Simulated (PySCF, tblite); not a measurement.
# C3H5Br: deprotonation, NMR shifts

What do calculations give for the deprotonation, NMR shifts of C3H5Br (`C=CCBr`)?

Programs: tblite 0.8.0 and PySCF 2.14.0, with routines of our own; each step states its level. All values are computed. Atoms count from 0.

## 1. The system as given

9 atoms, charge 0, multiplicity 1; geometry from: start built from the parent or by distance geometry.

## 2. Geometry optimisation with GFN2-xTB

Job settings and geometry (Å):

```
{"job": {"kind": "relax", "xc": "GFN2-xTB", "basis": "xTB"}, "charge": 0, "multiplicity": 1}
C      1.425500    -0.289300    -0.096000
C      0.291100     0.467000     0.024400
C     -1.067200    -0.060300    -0.155700
Br    -2.054100     0.132900     1.497800
H      2.388100     0.148100     0.081100
H      1.355100    -1.336600    -0.366100
H      0.405800     1.514600     0.302100
H     -1.608100     0.551300    -0.898100
H     -1.109200    -1.115700    -0.439900
```

On the command line:

```sh
OMP_NUM_THREADS=1 python redox_run.py task.json out
```

The driver reads the jobs from task.json and runs them one after another.

Standard output:

```text
step      E/eV     max force
  0    -354.10014    3.056
  1    -354.14489    2.508
  2    -354.18956    0.297
  3    -354.19351    0.158
  4    -354.19613    0.095
  5    -354.19664    0.081
  6    -354.19771    0.053
  7    -354.19794    0.044
  8    -354.19813    0.033
  9    -354.19830    0.050
 10    -354.19853    0.051
 11    -354.19872    0.044
 12    -354.19888    0.044
 13    -354.19904    0.039
 14    -354.19922    0.052
 15    -354.19935    0.037
 16    -354.19941    0.016
 17    -354.19943    0.013
 18    -354.19944    0.014
 19    -354.19946    0.015
 20    -354.19947    0.009
```

The steps of the relaxation:

```csv
step,energy from step 0 (eV),largest force (eV/Å)
0,0.0000,3.0558
1,-0.0447,2.5082
2,-0.0894,0.2972
3,-0.0934,0.1580
4,-0.0960,0.0946
5,-0.0965,0.0812
6,-0.0976,0.0533
7,-0.0978,0.0441
8,-0.0980,0.0330
9,-0.0982,0.0497
10,-0.0984,0.0514
11,-0.0986,0.0445
12,-0.0987,0.0441
13,-0.0989,0.0390
14,-0.0991,0.0524
15,-0.0992,0.0370
16,-0.0993,0.0164
17,-0.0993,0.0135
18,-0.0993,0.0138
19,-0.0993,0.0149
20,-0.0993,0.0091
```

Close pairs (by a distance rule), those that changed most:

```csv
bond,before (Å),after (Å),change (Å)
C0–C1,1.369,1.320,-0.048
C2–Br3,1.935,1.973,+0.038
C1–C2,1.468,1.484,+0.016
C2–H7,1.104,1.090,-0.013
C1–H6,1.090,1.082,-0.008
C0–H5,1.084,1.078,-0.006
C2–H8,1.094,1.089,-0.005
C0–H4,1.072,1.076,+0.004
```

The final coordinates are the input of the step that follows.

## 3. Harmonic vibrations with GFN2-xTB

Job settings and geometry (Å):

```
{"job": {"kind": "ir", "xc": "GFN2-xTB", "basis": "xTB"}, "charge": 0, "multiplicity": 1}
C      1.402697    -0.281566    -0.091137
C      0.322947     0.469197     0.027840
C     -1.056683    -0.042780    -0.165791
Br    -2.087981     0.110507     1.509036
H      2.390116     0.121273     0.051005
H      1.342827    -1.327558    -0.344871
H      0.398249     1.514990     0.294321
H     -1.613244     0.545516    -0.895596
H     -1.071804    -1.097593    -0.435167
```

Standard output:

```text
mode    cm-1     km/mol
  1      77.9      1.03
  2     235.8      2.63
  3     380.5      6.76
  4     522.7     18.85
  5     687.1      1.20
  6     867.6      1.32
  7     905.3     10.02
  8     949.6      2.67
  9    1015.8     18.08
 10    1084.3      2.84
 11    1168.3      1.71
 12    1212.4     41.67
 13    1286.7      2.40
 14    1401.3      1.67
 15    1430.1      1.32
 16    1706.8      2.29
 17    2981.1      4.91
 18    3004.1      5.15
 19    3070.5     13.77
 20    3102.3     14.52
 21    3138.0     24.62
ZPE 180.803  H(298)-E 196.553  G(298)-E 104.205 kJ/mol  S 309.74 J/(mol K)
```

The strongest bands and the atoms that carry them (share of the mass-weighted mode):

| cm⁻¹ | km/mol | atoms |
| --- | --- | --- |
| 380 | 6.8 | C0 20 %, C1 20 %, C2 17 %, H5 13 % |
| 523 | 18.9 | C2 39 %, H4 14 %, H5 11 %, C1 11 % |
| 905 | 10.0 | H4 56 %, C0 19 % |
| 1016 | 18.1 | H6 48 %, H5 40 % |
| 1212 | 41.7 | H8 51 %, H7 29 %, C2 10 % |
| 3070 | 13.8 | H6 89 % |
| 3102 | 14.5 | H5 76 %, H4 18 % |
| 3138 | 24.6 | H4 74 %, H5 15 % |

## 4. Geometry optimisation at PBE0-D3(BJ)/ma-def2-SVP

The job, as its differences from that of step 3:

```diff
@@ -1,2 +1,2 @@
-{"job": {"kind": "ir", "xc": "GFN2-xTB", "basis": "xTB"}, "charge": 0, "multiplicity": 1}
+{"job": {"xc": "PBE0", "basis": "ma-def2-SVP", "d3": "d3bj", "grid": 1, "kind": "geom"}, "charge": 0, "multiplicity": 1}
 C      1.402697    -0.281566    -0.091137
```

Standard output:

```text
step   0  E = -2690.62801659  max force = 0.016658
step   1  E = -2690.62900430  max force = 0.001972
step   2  E = -2690.62901388  max force = 0.000154
optimisation converged
```

Run time: 16 s. Hardware: 1 thread of AMD EPYC 7R43, shared host.

The steps of the relaxation:

| step | energy from step 0 (eV) | largest force component (eV/Å) |
| --- | --- | --- |
| 0 | 0.0000 | 0.8566 |
| 1 | -0.0269 | 0.1014 |
| 2 | -0.0271 | 0.0079 |

Close pairs (by a distance rule), those that changed most:

```csv
bond,before (Å),after (Å),change (Å)
C0–H4,1.076,1.093,+0.017
C0–H5,1.078,1.095,+0.017
C0–C1,1.320,1.335,+0.015
C1–H6,1.082,1.096,+0.014
C2–Br3,1.973,1.963,-0.010
C2–H8,1.089,1.097,+0.008
C2–H7,1.090,1.098,+0.008
C1–C2,1.484,1.484,-0.001
```

The next job starts from the end point, and lists it.

```csv
at the end point,value
point group (found at 0.08 Å tolerance),C1
"rotational constants (GHz, main isotopes)","19.336, 1.961, 1.903"
dipole moment (D),2.04
```

## 5. Harmonic vibrations (C₃H₅Br): PBE0-D3(BJ)/ma-def2-SVP

Job settings and geometry (Å):

```
{"job": {"xc": "PBE0", "basis": "ma-def2-SVP", "d3": "d3bj", "grid": 2, "kind": "hessian"}, "charge": 0, "multiplicity": 1}
C      1.411832    -0.288988    -0.089451
C      0.319835     0.469704     0.033836
C     -1.061943    -0.034329    -0.160129
Br    -2.101948     0.086181     1.500577
H      2.412360     0.129760     0.045706
H      1.345525    -1.354898    -0.330698
H      0.417403     1.531560     0.287987
H     -1.627477     0.566998    -0.883975
H     -1.084907    -1.089281    -0.459475
```

Standard output:

```text
coarse grid: 35232 points
cycle   1  E = -2690.6131308357  dE = -8.457e-01  |g| = 2.399e-01  |ddm| = 3.132e+00
cycle   2  E = -2690.6144706380  dE = -1.340e-03  |g| = 2.300e-01  |ddm| = 6.358e-01
cycle   3  E = -2690.6282625524  dE = -1.379e-02  |g| = 5.330e-02  |ddm| = 3.284e-01
cycle   4  E = -2690.6288586476  dE = -5.961e-04  |g| = 2.403e-02  |ddm| = 7.131e-02
cycle   5  E = -2690.6290079075  dE = -1.493e-04  |g| = 4.781e-03  |ddm| = 3.166e-02
cycle   6  E = -2690.6290136123  dE = -5.705e-06  |g| = 1.107e-03  |ddm| = 8.266e-03
final grid: 73560 points
cycle   7  E = -2690.6290063222  dE =  8.151e-08  |g| = 1.233e-03  |ddm| = 3.513e-03
cycle   8  E = -2690.6290060387  dE =  2.835e-07  |g| = 1.586e-03  |ddm| = 2.600e-03
cycle   9  E = -2690.6290066659  dE = -6.272e-07  |g| = 2.184e-04  |ddm| = 1.592e-03
cycle  10  E = -2690.6290066761  dE = -1.018e-08  |g| = 3.503e-05  |ddm| = 2.372e-04
cycle  11  E = -2690.6290066764  dE = -3.474e-10  |g| = 3.617e-06  |ddm| = 5.626e-05
cycle  12  E = -2690.6290066764  dE =  4.547e-13  |g| = 6.512e-07  |ddm| = 8.207e-06
converged SCF energy = -2690.6290066764

mode    cm-1
  1     103.2
  2     254.3
  3     388.0
  4     553.2
  5     715.1
  6     868.9
  7     956.1
  8     956.7
  9    1020.0
 10    1091.2
 11    1211.5
 12    1225.7
 13    1307.4
 14    1417.6
 15    1457.6
 16    1730.7
 17    3116.9
 18    3161.3
 19    3183.2
 20    3201.2
 21    3267.6
ZPE 186.543  H(298)-E 201.943  G(298)-E 110.219 kJ/mol  S 307.64 J/(mol K)
```

Wall time 2.4 min (1 thread of AMD EPYC 7R43, shared host); peak memory 1.6 GiB.

Zero-point energy 186.54 kJ/mol (xTB gave 180.80).

## 6. Single point (C3H5Br): wB97X-D3(BJ)/ma-def2-TZVP

Geometry: PBE0-D3(BJ)/ma-def2-SVP.

The job, as its differences from that of step 5:

```diff
@@ -1,2 +1,2 @@
-{"job": {"xc": "PBE0", "basis": "ma-def2-SVP", "d3": "d3bj", "grid": 2, "kind": "hessian"}, "charge": 0, "multiplicity": 1}
+{"job": {"kind": "sp", "xc": "wB97X", "basis": "ma-def2-TZVP", "d3": "d3bj", "grid": 2}, "charge": 0, "multiplicity": 1}
 C      1.411832    -0.288988    -0.089451
```

Standard output:

```text
coarse grid: 35232 points
cycle   1  E = -2691.4499635504  dE = -6.931e-01  |g| = 3.634e-01  |ddm| = 2.173e+00
cycle   2  E = -2691.4663123576  dE = -1.635e-02  |g| = 2.618e-01  |ddm| = 4.902e-01
cycle   3  E = -2691.4805294087  dE = -1.422e-02  |g| = 5.257e-02  |ddm| = 1.990e-01
cycle   4  E = -2691.4811965778  dE = -6.672e-04  |g| = 1.974e-02  |ddm| = 5.368e-02
cycle   5  E = -2691.4812987294  dE = -1.022e-04  |g| = 5.233e-03  |ddm| = 3.060e-02
cycle   6  E = -2691.4813085190  dE = -9.790e-06  |g| = 1.474e-03  |ddm| = 1.096e-02
final grid: 73560 points
cycle   7  E = -2691.4813044053  dE = -9.675e-07  |g| = 1.203e-03  |ddm| = 6.254e-03
cycle   8  E = -2691.4813045705  dE = -1.652e-07  |g| = 1.097e-03  |ddm| = 2.949e-03
cycle   9  E = -2691.4813048480  dE = -2.775e-07  |g| = 1.298e-04  |ddm| = 8.328e-04
cycle  10  E = -2691.4813048624  dE = -1.434e-08  |g| = 8.734e-05  |ddm| = 8.992e-04
cycle  11  E = -2691.4813048650  dE = -2.653e-09  |g| = 6.080e-06  |ddm| = 3.709e-04
converged SCF energy = -2691.4813048650
```

Wall time 13 s (1 thread of AMD EPYC 7R43, shared host); peak memory 0.7 GiB.

Orbitals, density, ELF and potential are computed afterwards from the orbital file.

Frontier orbitals at wB97X/ma-def2-TZVP, with the share of their density that lies nearest to each atom:

| orbital | energy (eV) | lies on |
| --- | --- | --- |
| HOMO | -10.13 | Br3 38 %; C0, C1 about 24 % each |
| LUMO | 1.05 | Br3 25 %; H4, H5 about 11 % each; C0, C2 about 11 % each |

ELF in a plane through or near 7 of the atoms.

Ten even steps from ' ' (0.00) to '@' (1.00):
```
                                                        
                                                        
                                                        
                      ::==++--                          
                    ..%%@@@@@@--                        
                    ..@@@@@@@@++      ::----::..        
          ==**==..    %%@@@@@@==    ..--++++++--..      
        ==@@@@@@##....++%%@@%%--....::==++****++--      
      ::%%@@@@@@@@++==**--..==**========++**##**==..    
      ::%%@@@@@@@@==::@@**::##%%++++##++++******++..    
        ==%%%%%%##++@@****==##**....++====++++++==..    
          ..::==**%%%%++::..--##%%##++::::------::      
            ..**@@@@@@%%::  --@@@@@@##..  ......        
            ..%%@@@@@@@@--  ==@@@@@@%%..                
            ..##@@@@@@##..  ::@@@@@@##                  
              ..++####::      **##**--                  
                                                        
                                                        
                                                        
                                                        
```
The map spans 10.0 Å across and 8.4 Å up, centred on the molecule. Atoms in the plane (x, y in Å): C0 (-1.4, -0.2), C1 (-0.3, 0.5), C2 (1.0, -0.2), H4 (-2.4, 0.4), H5 (-1.5, -1.2), H6 (-0.3, 1.6), H8 (0.9, -1.3).

On the surface of density 0.002 e/bohr³ the electrostatic potential runs from -0.72 V near Br3 to 1.15 V near H8.

## 7. Optimising the geometry with GFN2-xTB

This step treats C₃H₄Br−, `[CH2-]/C=C/Br`.

Job settings and geometry (Å):

```
{"job": {"kind": "relax", "xc": "GFN2-xTB", "basis": "xTB"}, "charge": -1, "multiplicity": 1}
C      1.428100    -0.295100    -0.094700
C      0.309100     0.478400     0.010800
C     -1.044500    -0.041900    -0.156900
Br    -2.104400     0.100800     1.480000
H      2.409100     0.125900     0.057000
H      1.334500    -1.356600    -0.339500
H      0.417800     1.537400     0.277000
H     -1.073500    -1.080300    -0.454500
```

Standard output:

```text
step      E/eV     max force
  0    -344.59303    1.747
  1    -344.65874    0.778
  2    -344.69139    0.636
  3    -344.72065    0.421
  4    -344.73047    0.358
  5    -344.74415    0.413
  6    -344.76541    0.764
  7    -344.79579    1.025
  8    -344.82856    0.970
  9    -344.86135    0.603
 10    -344.88722    0.457
 11    -344.90180    0.449
 12    -344.91684    0.397
 13    -344.93293    0.406
 14    -344.94387    0.267
 15    -344.94848    0.187
 16    -344.95095    0.168
 17    -344.95415    0.227
 18    -344.95881    0.287
 19    -344.96402    0.285
 20    -344.96779    0.176
 21    -344.96929    0.105
 22    -344.97013    0.110
 23    -344.97171    0.130
 24    -344.97357    0.134
 25    -344.97501    0.104
 26    -344.97577    0.087
 27    -344.97619    0.054
 28    -344.97641    0.043
 29    -344.97656    0.033
 30    -344.97665    0.031
 31    -344.97672    0.036
 32    -344.97683    0.034
 33    -344.97694    0.029
 34    -344.97700    0.020
 35    -344.97703    0.015
 36    -344.97706    0.014
 37    -344.97710    0.018
 38    -344.97714    0.020
 39    -344.97717    0.013
 40    -344.97718    0.006
```

Relaxation path: (not every step is listed)

| step | energy from step 0 (eV) | largest force (eV/Å) |
| --- | --- | --- |
| 0 | 0.0000 | 1.7469 |
| 1 | -0.0657 | 0.7779 |
| 2 | -0.0984 | 0.6362 |
| 3 | -0.1276 | 0.4212 |
| 4 | -0.1374 | 0.3579 |
| 5 | -0.1511 | 0.4126 |
| 6 | -0.1724 | 0.7641 |
| 7 | -0.2028 | 1.0248 |
| 8 | -0.2355 | 0.9700 |
| 10 | -0.2942 | 0.4569 |
| 12 | -0.3238 | 0.3970 |
| 14 | -0.3508 | 0.2672 |
| 16 | -0.3579 | 0.1683 |
| 18 | -0.3658 | 0.2868 |
| 20 | -0.3748 | 0.1757 |
| 22 | -0.3771 | 0.1098 |
| 24 | -0.3805 | 0.1343 |
| 26 | -0.3827 | 0.0873 |
| 28 | -0.3834 | 0.0427 |
| 30 | -0.3836 | 0.0313 |
| 32 | -0.3838 | 0.0344 |
| 34 | -0.3840 | 0.0199 |
| 35 | -0.3840 | 0.0154 |
| 36 | -0.3840 | 0.0137 |
| 37 | -0.3841 | 0.0177 |
| 38 | -0.3841 | 0.0197 |
| 39 | -0.3841 | 0.0132 |
| 40 | -0.3841 | 0.0059 |

Distances of close pairs at the start and the end, largest changes first:

```csv
bond,before (Å),after (Å),change (Å)
C1–C2,1.460,1.398,-0.061
C2–Br3,1.955,1.983,+0.027
C0–H5,1.093,1.082,-0.012
C2–H7,1.081,1.091,+0.010
C0–C1,1.364,1.357,-0.008
C1–H6,1.097,1.091,-0.006
C0–H4,1.078,1.082,+0.003
```

The final coordinates are the input of the step that follows.

## 8. Infrared spectrum with GFN2-xTB

Job settings and geometry (Å):

```
{"job": {"kind": "ir", "xc": "GFN2-xTB", "basis": "xTB"}, "charge": -1, "multiplicity": 1}
C      1.486003    -0.276243    -0.172115
C      0.322612     0.313121     0.201381
C     -0.964418    -0.161483    -0.070115
Br    -2.383327     0.516824     1.136926
H      2.426345     0.258356    -0.163557
H      1.505567    -1.268501    -0.602712
H      0.389134     1.326291     0.600779
H     -1.105645    -1.239832    -0.151365
```

Standard output:

```text
mode    cm-1     km/mol
  1     171.6     13.61
  2     223.3      3.18
  3     331.9      1.09
  4     533.8    154.87
  5     588.7     16.27
  6     603.2     12.85
  7     770.4     89.03
  8     963.8      6.89
  9     992.4      1.30
 10    1205.1     55.68
 11    1243.5      6.03
 12    1311.3     14.79
 13    1449.7     67.51
 14    1612.7    165.69
 15    2917.3    119.92
 16    2946.5    112.03
 17    3021.0    198.58
 18    3032.5    157.67
ZPE 143.065  H(298)-E 158.905  G(298)-E 67.390 kJ/mol  S 306.94 J/(mol K)
```

The strongest bands and the atoms that carry them (share of the mass-weighted mode):

```csv
cm⁻¹,km/mol,atoms
534,154.9,"C2 30 %, H4 23 %, H7 22 %, C0 10 %"
770,89.0,"H7 50 %, C2 26 %"
1450,67.5,"H4 43 %, H5 30 %, C1 14 %"
1613,165.7,"C1 51 %, C0 32 %"
2917,119.9,H7 92 %
2946,112.0,H6 91 %
3021,198.6,H4 91 %
3032,157.7,H5 93 %
```

## 9. Geometry optimisation at PBE0-D3(BJ)/ma-def2-SVP

This step treats C3H4Br−, `[CH2-]/C=C/Br`.

The job, as its differences from that of step 8:

```diff
@@ -1,2 +1,2 @@
-{"job": {"kind": "ir", "xc": "GFN2-xTB", "basis": "xTB"}, "charge": -1, "multiplicity": 1}
+{"job": {"xc": "PBE0", "basis": "ma-def2-SVP", "d3": "d3bj", "grid": 1, "kind": "geom"}, "charge": -1, "multiplicity": 1}
 C      1.486003    -0.276243    -0.172115
```

Standard output:

```text
step   0  E = -2690.01601804  max force = 0.017791
step   1  E = -2690.01799194  max force = 0.002075
step   2  E = -2690.01810299  max force = 0.001037
step   3  E = -2690.01813216  max force = 0.000477
step   4  E = -2690.01813654  max force = 0.000110
optimisation converged
```

Wall time 19 s (1 thread of AMD EPYC 7R43, shared host).

Relaxation path:

```csv
step,energy from step 0 (eV),largest force component (eV/Å)
0,0.0000,0.9149
1,-0.0537,0.1067
2,-0.0567,0.0533
3,-0.0575,0.0245
4,-0.0576,0.0057
```

Distances of close pairs at the start and the end, largest changes first:

```
  bond  before (Å)  after (Å)  change (Å)
 C0–C1       1.357      1.384      +0.028
C2–Br3       1.983      1.956      -0.027
 C0–H5       1.082      1.096      +0.014
 C0–H4       1.082      1.094      +0.012
 C1–H6       1.091      1.102      +0.011
 C2–H7       1.091      1.094      +0.004
 C1–C2       1.398      1.401      +0.003
```

The final coordinates are the input of the step that follows.

```
                         at the end point                 value
  point group (found at 0.08 Å tolerance)                    C1
rotational constants (GHz, main isotopes)  36.805, 1.775, 1.710
```

## 10. Harmonic vibrations (C₃H₄Br−, [CH2-]/C=C/Br, multiplicity 1): PBE0-D3(BJ)/ma-def2-SVP

Job settings and geometry (Å):

```
{"job": {"xc": "PBE0", "basis": "ma-def2-SVP", "d3": "d3bj", "grid": 2, "kind": "hessian"}, "charge": -1, "multiplicity": 1}
C      1.518586    -0.292175    -0.196906
C      0.317230     0.292592     0.164869
C     -0.995431    -0.164273    -0.013806
Br    -2.357256     0.570148     1.182733
H      2.450722     0.278485    -0.149565
H      1.564632    -1.291946    -0.644134
H      0.394529     1.298798     0.607006
H     -1.216231    -1.223487    -0.177409
```

Standard output:

```text
coarse grid: 32760 points
cycle   1  E = -2689.9533619287  dE = -8.368e-01  |g| = 4.313e-01  |ddm| = 3.365e+00
cycle   2  E = -2689.9074686326  dE =  4.589e-02  |g| = 5.923e-01  |ddm| = 2.564e+00
cycle   3  E = -2690.0172388061  dE = -1.098e-01  |g| = 4.945e-02  |ddm| = 1.704e+00
cycle   4  E = -2690.0179669999  dE = -7.282e-04  |g| = 2.626e-02  |ddm| = 1.820e-01
cycle   5  E = -2690.0181188900  dE = -1.519e-04  |g| = 7.938e-03  |ddm| = 6.319e-02
cycle   6  E = -2690.0181283068  dE = -9.417e-06  |g| = 5.489e-03  |ddm| = 2.259e-02
cycle   7  E = -2690.0181364509  dE = -8.144e-06  |g| = 4.317e-04  |ddm| = 1.092e-02
final grid: 68192 points
cycle   8  E = -2690.0181442158  dE = -2.697e-08  |g| = 5.005e-04  |ddm| = 1.145e-02
cycle   9  E = -2690.0181441342  dE =  8.159e-08  |g| = 7.577e-04  |ddm| = 3.031e-03
cycle  10  E = -2690.0181442886  dE = -1.544e-07  |g| = 9.776e-05  |ddm| = 1.145e-03
cycle  11  E = -2690.0181442913  dE = -2.614e-09  |g| = 2.297e-05  |ddm| = 3.458e-04
cycle  12  E = -2690.0181442915  dE = -2.146e-10  |g| = 6.085e-06  |ddm| = 3.071e-04
cycle  13  E = -2690.0181442915  dE = -3.911e-11  |g| = 2.713e-06  |ddm| = 2.688e-04
converged SCF energy = -2690.0181442915

mode    cm-1
  1     132.6
  2     228.9
  3     349.0
  4     471.7
  5     511.9
  6     625.7
  7     718.8
  8     965.1
  9     980.0
 10    1177.3
 11    1231.4
 12    1260.7
 13    1428.7
 14    1585.7
 15    3103.8
 16    3134.2
 17    3187.7
 18    3227.7
ZPE 145.473  H(298)-E 161.702  G(298)-E 69.358 kJ/mol  S 309.72 J/(mol K)
```

Wall time 1.9 min (1 thread of AMD EPYC 7R43, shared host); peak memory 1.6 GiB.

Zero-point energy 145.47 kJ/mol (xTB gave 143.06).

## 11. Single point (C3H4Br−, [CH2-]/C=C/Br, multiplicity 1): wB97X-D3(BJ)/ma-def2-TZVP

Geometry: PBE0-D3(BJ)/ma-def2-SVP.

The job, as its differences from that of step 10:

```diff
@@ -1,2 +1,2 @@
-{"job": {"xc": "PBE0", "basis": "ma-def2-SVP", "d3": "d3bj", "grid": 2, "kind": "hessian"}, "charge": -1, "multiplicity": 1}
+{"job": {"kind": "sp", "xc": "wB97X", "basis": "ma-def2-TZVP", "d3": "d3bj", "grid": 2}, "charge": -1, "multiplicity": 1}
 C      1.518586    -0.292175    -0.196906
```

Standard output:

```text
coarse grid: 32760 points
cycle   1  E = -2690.8187411039  dE = -7.581e-01  |g| = 3.893e-01  |ddm| = 2.234e+00
cycle   2  E = -2690.8463216085  dE = -2.758e-02  |g| = 2.568e-01  |ddm| = 8.593e-01
cycle   3  E = -2690.8603642113  dE = -1.404e-02  |g| = 4.531e-02  |ddm| = 2.268e-01
cycle   4  E = -2690.8611676896  dE = -8.035e-04  |g| = 1.804e-02  |ddm| = 1.688e-01
cycle   5  E = -2690.8613175872  dE = -1.499e-04  |g| = 8.669e-03  |ddm| = 1.008e-01
cycle   6  E = -2690.8613580898  dE = -4.050e-05  |g| = 2.897e-03  |ddm| = 4.858e-02
cycle   7  E = -2690.8613690327  dE = -1.094e-05  |g| = 1.386e-03  |ddm| = 5.294e-02
cycle   8  E = -2690.8613714658  dE = -2.433e-06  |g| = 5.713e-04  |ddm| = 3.097e-02
final grid: 68192 points
cycle   9  E = -2690.8613688305  dE = -5.705e-07  |g| = 3.629e-04  |ddm| = 1.873e-02
cycle  10  E = -2690.8613690538  dE = -2.233e-07  |g| = 2.475e-04  |ddm| = 1.251e-02
cycle  11  E = -2690.8613691276  dE = -7.383e-08  |g| = 1.495e-04  |ddm| = 6.008e-03
cycle  12  E = -2690.8613692029  dE = -7.525e-08  |g| = 3.131e-05  |ddm| = 1.498e-02
cycle  13  E = -2690.8613692032  dE = -3.702e-10  |g| = 5.915e-06  |ddm| = 7.785e-04
converged SCF energy = -2690.8613692032
```

It took 13 s on 1 thread of AMD EPYC 7R43, shared host; peak memory 0.67 GiB.

[end of part 1 of 2]
